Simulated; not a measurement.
# PtSO (1T monolayer (Janus) type, one sheet): optics runs under varied settings, part 2 of 3

Aim: run 3 optics inputs for PtSO (1T monolayer (Janus) type, one sheet) as typed, and read from each log whether it ends well.

Plane waves, PAW; the settings change from run to run, as each input shows; one sheet in a cell with vacuum, so ε is a mean over the cell's height; no spin-orbit coupling unless a run is so named. The steps go on from the part before.

## (3) Try 2

input.yaml

```yaml
crystal:
  lattice:
    - [3.3429149168, 0.0, 0.0]
    - [-1.6714574584, 2.8950492407, 0.0]
    - [0.0, 0.0, 29.1078253048]
  atoms:
    - { symbol: Pt, position: [0.0, 0.0, 0.3119033094] }
    - { symbol: O, position: [0.3333333333, 0.6666666667, 0.3450409456] }
    - { symbol: S, position: [0.6666666667, 0.3333333333, 0.2706413587] }
  periodic: [true, true, false]
kpoints:
  mp_grid: { grid: [6, 6, 1] }
hamiltonian:
  xc: r2scan
scf:
  occupations: { method: fixed }
output:
  optics:
    e_range: [0.5, 10]
    de: 0.2
    sigma: 0.25
    scissors: 0
    scheme: gaussian
    bands: { spectra_wanted_up_to: 10 }
    kdotp_interpolation: "off"
  write_density: true
  write_potential: true
  elf: true
  volumetric_format: npy
```

Launch:

```console
> dft run input.yaml --threads 2 --pin off --max-ram 20275MiB --backend cpu --events-out ev --progress --plain --runs-dir out
```

What it wrote:

```text
Engine: dft, x86_64-unknown-linux-gnu
Pseudopotentials: kind: paw
Pseudopotential: Pt, paw, valence charge 18, recommended cutoff 500 eV (meta_gga), Pt.paw
Pseudopotential: O, paw, valence charge 6, recommended cutoff 500 eV (meta_gga), O.paw
Pseudopotential: S, paw, valence charge 6, recommended cutoff 500 eV (meta_gga), S.paw
Functional definition: r2SCAN
  parameter k0 = 0.174
  parameter k1 = 0.065
  parameter a1 = 4.9479
  exchange = r2scan_x(k0 = k0, k1 = k1, a1 = a1)
  correlation = r2scan_c
Crystal: 3 atoms, lattice volume = 281.703 Å³
Basis set: ecut = 500 eV, 7043 PW (Γ), exchange–correlation on 100×100×864 points (64 copies of the dense FFT grid, shifted against one another)
Bands: 19, of which v1, the nominal top of the filled ones, is band 15 counted from 1 (14 counted from 0)
Symmetry: 6 space group operations
Space group: P3m1 (ITA 156), of the structure as read, at distance tolerance 6.6e-5 Å
k-points: 7 of 36 (time reversal used)
Non-local potential: Pt, projectors of the file, l = 0: 3, l = 1: 2, l = 2: 2, l = 3: 1
Non-local potential: O, projectors of the file, l = 0: 2, l = 1: 2, l = 2: 1
Non-local potential: S, projectors of the file, l = 0: 2, l = 1: 2, l = 2: 2
PAW form: soft (Blöchl's): semilocal exchange-correlation on the pseudo side does not see the compensation charge
PAW frozen core: Pt, regenerated for the run's functional (the file was generated under x = pbe(κ = 0.804, μ = 0.2195149727645171), c = pbe(β = 0.06672455060314922))
PAW frozen core: O, regenerated for the run's functional (the file was generated under x = pbe(κ = 0.804, μ = 0.2195149727645171), c = pbe(β = 0.06672455060314922))
PAW frozen core: S, regenerated for the run's functional (the file was generated under x = pbe(κ = 0.804, μ = 0.2195149727645171), c = pbe(β = 0.06672455060314922))
PAW one-centre angular grid: Pt, 590 points (default); XC on 160 Gauss nodes
PAW one-centre angular grid: O, 302 points (default); XC on 160 Gauss nodes
PAW one-centre angular grid: S, 302 points (default); XC on 160 Gauss nodes
Initial density: superposition of atomic densities (neutral atoms: chi_scale 0, normalization atom), corrected by the library's trained network
Initial wavefunctions: pseudopotential atomic-orbital guess
Functional: x = r2scan, c = r2scan; τ floored in thin density (d = 2e-4 eV/Å³)
SCF iter   1: F=—  HF=-14009.678861 eV  |F-HF|=—  |Δ(HF+E_count)|=         —  Δρ=5.83e-3  dr2=2.40e-1  dr2_τ=1.52e-1  ethr=1.77e-3  ⟨swp⟩=7.6  Hψ=867  notcnv=0  defer=14
preconditioner: auto → none  [insulator: Δε(μ)=1.627 eV  Ē_g=10.872 eV  n_scr=16 (ndim 8)  ℏωp=10.4 eV  f_vac=0.810  ε∞_Penn≈1.9]
SCF iter   2: F=—  HF=-14010.018319 eV  |F-HF|=—  |Δ(HF+E_count)|=   3.39e-1  Δρ=1.84e-2  dr2=3.57e0  dr2_τ=9.71e-2  ethr=8.01e-4  ⟨swp⟩=4.4  Hψ=370  notcnv=0  defer=14  recentre
SCF iter   3: F=—  HF=-14009.700874 eV  |F-HF|=—  |Δ(HF+E_count)|=   3.17e-1  Δρ=3.45e-3  dr2=4.77e-2  dr2_τ=1.52e-3  ethr=8.01e-4  ⟨swp⟩=4.4  Hψ=313  notcnv=0  defer=14
SCF iter   4: F=—  HF=-14009.698282 eV  |F-HF|=—  |Δ(HF+E_count)|=   2.59e-3  Δρ=1.58e-3  dr2=3.47e-3  dr2_τ=8.22e-4  ethr=1.59e-4  ⟨swp⟩=2.9  Hψ=254  notcnv=0  defer=14
SCF iter   5: F=—  HF=-14009.699779 eV  |F-HF|=—  |Δ(HF+E_count)|=   1.50e-3  Δρ=7.07e-4  dr2=9.46e-4  dr2_τ=6.86e-5  ethr=1.16e-5  ⟨swp⟩=3.6  Hψ=304  notcnv=0  defer=14
SCF iter   6: F=—  HF=-14009.699962 eV  |F-HF|=—  |Δ(HF+E_count)|=   1.83e-4  Δρ=2.34e-4  dr2=1.66e-4  dr2_τ=1.72e-5  ethr=3.15e-6  ⟨swp⟩=3.1  Hψ=266  notcnv=0  defer=14
SCF iter   7: F=—  HF=-14009.699963 eV  |F-HF|=—  |Δ(HF+E_count)|=   1.31e-6  Δρ=5.53e-5  dr2=4.51e-6  dr2_τ=4.43e-7  ethr=5.52e-7  ⟨swp⟩=2.7  Hψ=227  notcnv=0  defer=14
SCF iter   8: F=—  HF=-14009.699972 eV  |F-HF|=—  |Δ(HF+E_count)|=   8.95e-6  Δρ=1.84e-5  dr2=4.24e-7  dr2_τ=3.32e-8  ethr=1.50e-8  ⟨swp⟩=3.3  Hψ=280  notcnv=0  defer=14
SCF iter   9: F=—  HF=-14009.700098 eV  |F-HF|=—  |Δ(HF+E_count)|=   1.26e-4  Δρ=3.60e-6  dr2=1.44e-8  dr2_τ=2.12e-9  ethr=1.41e-9  ⟨swp⟩=3.4  Hψ=309  notcnv=0  defer=14
SCF iter  10: F=—  HF=-14009.700098 eV  |F-HF|=—  |Δ(HF+E_count)|=   1.63e-8  Δρ=1.31e-6  dr2=2.50e-8  dr2_τ=3.98e-10  ethr=4.80e-11  ⟨swp⟩=3.6  Hψ=325  notcnv=0  defer=14
SCF iter  11: F=—  HF=-14009.700098 eV  |F-HF|=—  |Δ(HF+E_count)|=  5.93e-10  Δρ=8.58e-7  dr2=8.02e-9  dr2_τ=2.42e-10  ethr=4.80e-11  ⟨swp⟩=2.7  Hψ=211  notcnv=0  defer=14
SCF iter  12: F=—  HF=-14009.700098 eV  |F-HF|=—  |Δ(HF+E_count)|=  5.00e-10  Δρ=3.27e-7  dr2=9.13e-10  dr2_τ=8.36e-12  ethr=2.67e-11  ⟨swp⟩=1.7  Hψ=152  notcnv=0  defer=14
SCF iter  13: F=—  HF=-14009.700098 eV  |F-HF|=—  |Δ(HF+E_count)|=  3.46e-10  Δρ=7.95e-8  dr2=2.05e-11  dr2_τ=3.36e-12  ethr=3.04e-12  ⟨swp⟩=3.0  Hψ=228  notcnv=0  defer=14
SCF iter  14: F=-14009.700098 eV  HF=-14009.700098 eV  |F-HF|=2.18e-11  |Δ(HF+E_count)|=  2.55e-11  Δρ=4.67e-8  dr2=9.04e-12  dr2_τ=5.89e-13  ethr=1.00e-12  ⟨swp⟩=15.0  Hψ=861  notcnv=0
SCF 1 converged in 14 iterations: F = -14009.700098 eV  dr2 = 9.04e-12
NSCF: frozen V_eff on 7 k-points
NSCF: frozen V_eff on 1 k-points
NSCF: frozen V_eff on 1 k-points
NSCF: frozen V_eff on 1 k-points
WARN: The output density's exchange-correlation potential varies sharply where the density is thin. Do not read a vacuum level from v_tot or v_xc, or from such a field of the output density. On a cell that repeats whose density bears no net charge and no dipole along the vacuum's axis use v_es (v_loc + v_h of the components); under efield.dipole_correction with no amplitude use v_es + v_field, which holds any external_charges[].barrier, or the levels of the report's work_function block, which leave it out; under a non-zero efield.amplitude the vacuum is tilted and has no level; on a cell that repeats and bears such a dipole with no correction it is tilted too, and efield.dipole_correction with no amplitude gives each side of its ramp a level where efield: is served; in a cell that repeats whose density bears a net charge (total_charge, or a fill off its count) it is curved and has none; of a slab under crystal.periodic whose density bears no net charge use v_es, which has a level on each side, short of where the two are joined; of another it falls or rises all the way out and has none; of a slab beside external_charges read slab_vacuum_level instead, which it has where they leave it neutral. The grid or the basis barely resolves most such structure, and the values can differ between equally converged runs; as a rule a tighter scf.convergence.dr2_threshold does not remove it. Where the density itself ripples (under the LDA too) a higher basis.ecutwfc lessens it. The files hold the spikes' plane waves up to the density's cutoff. Files: v_tot_of_output_density and the like, and their columns of v_z.tsv (output.write_potential); v_xc_of_output_density and the like, and their columns of v_comp_z.tsv (output.write_potential_components). Measured: with its Gaussian average of σ = 0.25 Å subtracted twice, the exchange-correlation potential is over 0.1 eV at 437 of the grid points where the equally averaged density (valence and model cores) is under 1e-3 e/Å³, and 0.397 eV at the most among them, at an averaged density of 1.0e-3 e/Å³. The input density's (outcome.potential() and, of a run that writes arrays, v_tot and v_xc) is over 0.1 eV, so measured, at 430 points of its own thin density, 0.396 eV at the most. See output.write_potential in the manual, Limitations
SCF converged after 14 iterations
Free energy (F): -14009.700098 eV
Harris-Foulkes:  -14009.700098 eV  (|F-HF|=2.18e-11)
Internal energy: -14009.700098 eV  (E = F + TS)
E sigma→0 (E₀):  -14009.700098 eV
Fermi energy:    -6.984620 eV
--- Per-component energies (eV) ---
  E_band       = -864.035774
  E_kinetic    = 916.346321
  E_local      = -55602.070776  (includes V_loc(G=0)·N_el)
  E_nonlocal   = 276.378435
  E_hartree    = 27192.860148
  E_xc         = -413.950770
  E_vxc        = -536.120429  (∫ρ·V_xc dr)
  E_paw        = -10247.483230  (= ΣΔE_a)
  E_vpaw       = -337.230820  (= ΣTr[D̂ρ^β])
  E_aug_tail   = 0.001107  (compensation charges beyond the density's cutoff)
  E_vtau       = 32.939921  (kinetic-family band-sum trace: ∫τ·v_τ [+ j·A + Jᵃ·Aᵃ] dr)
  E_ewald      = 23868.591869
  E_core_change = -0.373202  (= ΣΔE_core)
  E_smearing   = -0.000000  (= −TS)
  E_closure    = -0.000000  (closes the sum)
  Σ components = -14009.700098   (vs F -14009.700098, Δ=0.00e0)
--- Band table (eV; the first three rows and the last of 7) ---
  k-point 0: bands = ["-107.9208", "-61.5309", "-61.5309", "-61.3849", "-25.4490", "-21.4604", "-13.4556", "-13.4556", "-13.0024", "-10.1081", "-10.1081", "-8.5795", "-8.0288", "-8.0288", "-7.3429", "-3.3506", "-3.3506", "-1.6310", "-0.8023"]
  k-point 1: bands = ["-107.9205", "-61.5436", "-61.5340", "-61.3831", "-25.2985", "-21.3863", "-13.4680", "-13.1905", "-12.5209", "-10.8956", "-10.4829", "-8.8934", "-8.0201", "-7.7513", "-6.9846", "-4.4841", "-3.6632", "-0.9087", "-0.1883"]
  k-point 2: bands = ["-107.9198", "-61.5691", "-61.5402", "-61.3795", "-25.0467", "-21.0591", "-13.5658", "-12.7646", "-12.4295", "-11.0787", "-10.5229", "-9.1658", "-8.3832", "-8.1182", "-7.3815", "-4.9264", "-3.8061", "0.1943", "0.8230"]
  k-point 6: bands = ["-107.9193", "-61.5669", "-61.5662", "-61.3768", "-24.9058", "-20.6276", "-13.5149", "-12.8752", "-12.1084", "-11.0272", "-10.6154", "-10.1664", "-8.8926", "-8.0515", "-7.3636", "-5.4557", "-3.6716", "0.9005", "2.2556"]
```

Run time: 19 s. Hardware: 2 threads of AMD EPYC 7R13 (Zen 3), shared host; peak memory 1.1 GiB.

From the head of optics.tsv:

```
# eps_inf(xx yy zz) = 2.803116 2.803116 1.892709
# eps_inf_bands = all
# eps_inf_summed_bands(xx yy zz) = 2.741527 2.741527 1.820322
# eps_inf_completed(xx yy zz) = 2.803116 2.803116 1.892709
# eps_inf_relative_error = 0.0432
# f_sum_n_eff(xx yy zz) = 14.575149 14.575149 13.078214 of n_electrons = 30.000000
# n_bands = 36
# n_bands_set_by = photon_energy
# valid_up_to_ev = 14.210220
# least_direct_gap_ev = 1.907892e0 at k(fractional) = 0.333333 0.333333 0.000000, k_point = 6, channel = 0, bands = 14 15 (counted from 0)
```

The dielectric function from optics.tsv (yy equals xx), one row in 3 (narrow peaks fall between the rows):

```
E (eV)  ε₂ xx  ε₂ zz  ε₁ xx  ε₁ zz
  1.40   0.00   0.00   3.07   1.93
  2.00   0.11   0.11   3.92   2.17
  2.60   2.02   0.57   2.99   1.56
  3.20   2.67   0.37   4.97   1.97
  3.80   2.59   0.31   0.31   2.25
  4.40   2.91   1.52   0.52   1.57
  5.00   0.94   0.17   0.27   1.23
  5.60   1.02   0.17   0.28   1.76
  6.20   0.62   1.40   0.67   2.00
  6.80   0.38   1.18   1.14   1.21
  7.40   0.76   0.44   1.11   1.29
  8.00   0.50   1.12   0.98   1.20
  8.60   0.85   0.75   1.24   1.23
  9.20   0.88   0.95   0.55   0.69
  9.80   0.85   0.55   0.68   0.66
```

Tallest peaks of ε₂ (mean of the periodic axes): 2.0 at 2.60 eV, 5.1 at 3.40 eV, 2.9 at 4.40 eV.

(Part 2 of 3 ends here.)
